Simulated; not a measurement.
# C3H7NSi: rigid torsion scan in Python

Wanted for C3H7NSi: a rigid torsion scan.

All numbers are computed with an electronic-structure code through its Python package. Level of theory: CAM-B3LYP/def2-SVP.

### 1 The structure

Bond lengths: N1–C2 1.256 Å, C2–C3 1.264 Å, C3–Si4 1.734 Å, C2–C5 1.434 Å, C3–C5 1.470 Å, N1–H6 1.079 Å, N1–H7 1.021 Å, Si4–H8 1.504 Å, Si4–H9 1.429 Å, Si4–H10 1.536 Å, C5–H11 1.056 Å, C5–H12 1.054 Å. Angles (14 of 21 angles, heavy atoms first): N1–C2–C3 157.6°, N1–C2–C5 136.7°, C3–C2–C5 65.7°, C2–C3–Si4 156.6°, C2–C3–C5 62.7°, Si4–C3–C5 140.3°, C2–C5–C3 51.6°, C2–N1–H6 116.0°, C2–N1–H7 118.6°, C3–Si4–H8 110.2°, C3–Si4–H9 117.3°, C3–Si4–H10 109.8°, C2–C5–H11 117.4°, C2–C5–H12 117.6°.

The script holds or builds the structure itself.

### 2 The script

torsion_c3h7nsi.py

```python
# -*- coding: utf-8 -*-
'''Energy of C3H7NSi as one group turns about a bond.'''

import dft as az
from ase import Atoms


def main():
    atoms = Atoms(['N', 'C', 'C', 'Si', 'C', 'H', 'H', 'H', 'H', 'H', 'H', 'H'], positions=[
        (-1.1451, 0.8876, -1.6191),
        (-0.4331, 0.1986, -0.8468),
        (0.0721, -0.1843, 0.2466),
        (0.4342, -0.1186, 1.9407),
        (0.4989, -0.8831, -0.9747),
        (-1.4862, 1.8334, -1.2286),
        (-0.8331, 1.0207, -2.5824),
        (-0.1708, 1.1144, 2.5526),
        (1.8123, -0.1256, 2.3175),
        (-0.2433, -1.2924, 2.6629),
        (1.4643, -0.6523, -1.3341),
        (0.1068, -1.8535, -1.1005),
    ])

    # relax first, so that the scan starts from a minimum
    first = (
        az.Crystal.molecule_from_ase(atoms).calculation()
        .basis(gaussian='def2-SVP')
        .functional('CAM-B3LYP')
        .relax(force_tolerance=0.02, max_steps=80)
    )
    atoms.positions = first.run(threads=1, pin='off').report['positions_ang']

    start = atoms.get_dihedral(2, 1, 0, 5)
    energies = {}
    for turn in range(0, 360, 40):
        turned = atoms.copy()
        turned.set_dihedral(2, 1, 0, 5, start + turn, indices=[0, 5, 6])
        calculation = az.Crystal.molecule_from_ase(turned).calculation()
        calculation = calculation.basis(gaussian='def2-SVP')
        calculation = calculation.functional('CAM-B3LYP')
        energies[round((start + turn) % 360)] = calculation.run(threads=1, pin='off').report['free_energy_ev']
    floor = min(energies.values())
    print('dihedral C2-C1-N0-H5 (deg)   E - E(min) (kJ/mol)')
    for angle, e in sorted(energies.items()):
        print(f'{angle:8d} {96.485332 * (e - floor):14.3f}  ' + '#' * int(30 * (e - floor) / max(max(energies.values()) - floor, 1e-9)))


if __name__ == '__main__':
    main()
```

### 3 What the engine is handed

The engine receives this input (first run):

```yaml
crystal:
  periodic: [false, false, false]
  atoms:
    - { symbol: "N", position_ang: [-1.1451, 0.8876, -1.6191] }
    - { symbol: C, position_ang: [-0.4331, 0.1986, -0.8468] }
    - { symbol: C, position_ang: [0.0721, -0.1843, 0.2466] }
    - { symbol: Si, position_ang: [0.4342, -0.1186, 1.9407] }
    - { symbol: C, position_ang: [0.4989, -0.8831, -0.9747] }
    - { symbol: H, position_ang: [-1.4862, 1.8334, -1.2286] }
    - { symbol: H, position_ang: [-0.8331, 1.0207, -2.5824] }
    - { symbol: H, position_ang: [-0.1708, 1.1144, 2.5526] }
    - { symbol: H, position_ang: [1.8123, -0.1256, 2.3175] }
    - { symbol: H, position_ang: [-0.2433, -1.2924, 2.6629] }
    - { symbol: H, position_ang: [1.4643, -0.6523, -1.3341] }
    - { symbol: H, position_ang: [0.1068, -1.8535, -1.1005] }
basis:
  gaussian:
    orbitals: def2-SVP
hamiltonian:
  xc: cam_b3lyp
relax:
  f_tol: 0.02
  max_steps: 80
```

### 4 Running it

Started as:

```bash
$ python torsion_c3h7nsi.py
```

Log:

```text
dihedral C2-C1-N0-H5 (deg)   E - E(min) (kJ/mol)
       8          0.000
      48         26.085  ###########
      88         69.377  #############################
     128         52.423  ######################
     168          8.287  ###
     208          6.501  ##
     248         50.467  #####################
     288         70.745  ##############################
     328         26.784  ###########
```

Run time: 2.1 min. Hardware: 1 thread of Arm Neoverse V1, shared host; peak memory 0.36 GiB.

### 5 Path of the relaxation of run 0

The steps of the relaxation:

```
step  E - E(step 1) (eV)  largest force component (eV/Å)
   1              0.0000                          6.2164
   2             -0.7882                          2.0535
   3             -0.9085                          0.3047
   4             -0.9167                          0.5378
   5             -0.9253                          0.1034
   6             -0.9270                          0.0577
   7             -0.9288                          0.0340
   8             -0.9267                          0.2599
   9             -0.9291                          0.0189
  10             -0.9294                          0.0439
  11             -0.9295                          0.0215
  12             -0.9295                          0.0059
```

Step 1 is the start. Step 8 was tried and not accepted.

Before: Bond lengths: N1–C2 1.256 Å, C2–C3 1.264 Å, C3–Si4 1.734 Å, C2–C5 1.434 Å, C3–C5 1.470 Å, N1–H6 1.079 Å, N1–H7 1.021 Å, Si4–H8 1.504 Å, Si4–H9 1.429 Å, Si4–H10 1.536 Å, C5–H11 1.056 Å, C5–H12 1.054 Å. Angles (14 of 21 angles, heavy atoms first): N1–C2–C3 157.6°, N1–C2–C5 136.7°, C3–C2–C5 65.7°, C2–C3–Si4 156.6°, C2–C3–C5 62.7°, Si4–C3–C5 140.3°, C2–C5–C3 51.6°, C2–N1–H6 116.0°, C2–N1–H7 118.6°, C3–Si4–H8 110.2°, C3–Si4–H9 117.3°, C3–Si4–H10 109.8°, C2–C5–H11 117.4°, C2–C5–H12 117.6°.

After: Bond lengths: N1–C2 1.342 Å, C2–C3 1.313 Å, C3–Si4 1.827 Å, C2–C5 1.469 Å, C3–C5 1.533 Å, N1–H6 1.011 Å, N1–H7 1.009 Å, Si4–H8 1.492 Å, Si4–H9 1.492 Å, Si4–H10 1.492 Å, C5–H11 1.103 Å, C5–H12 1.103 Å. Angles (14 of 21 angles, heavy atoms first): N1–C2–C3 151.1°, N1–C2–C5 142.2°, C3–C2–C5 66.6°, C2–C3–Si4 153.4°, C2–C3–C5 61.6°, Si4–C3–C5 145.0°, C2–C5–C3 51.8°, C2–N1–H6 120.5°, C2–N1–H7 119.9°, C3–Si4–H8 109.9°, C3–Si4–H9 111.4°, C3–Si4–H10 111.5°, C2–C5–H11 119.6°, C2–C5–H12 119.6°.

Run 0 is this relaxation; the runs after it count from 1.

### 6 The engine's runs

The 9 runs, in the order started:

```
run  turn (°)  energy from run 1 (eV)  SCF cycles  CPU time (s)
  1         0                  0.0000          15           3.6
  2        40                  0.2704          16           4.4
  3        80                  0.7190          18             4
  4       120                  0.5433          16           3.9
  5       160                  0.0859          17           4.3
  6       200                  0.0674          17           4.2
  7       240                  0.5231          18           3.8
  8       280                  0.7332          18           4.9
  9       320                  0.2776          16           4.4
```

### 7 Summary of results

```
              quantity     value
         runs compared         9
       range of energy  0.733 eV
lowest point, turn (°)         0
```

In words: The lowest point lies at a turn of 0°, the highest 0.733 eV (70.7 kJ/mol) above it at 280°. The grid can miss the true lowest and highest points, and the rest of the molecule is held rigid. Run 0: After 10 moves the largest shift is 0.272 Å, of atom 11 (H). The scan is rigid and the energies are electronic, in a modest basis. With rigid groups the curve can differ much from the relaxed path, the start wasn't checked as a minimum of this torsion, and equivalent turns needn't return to the same energy.
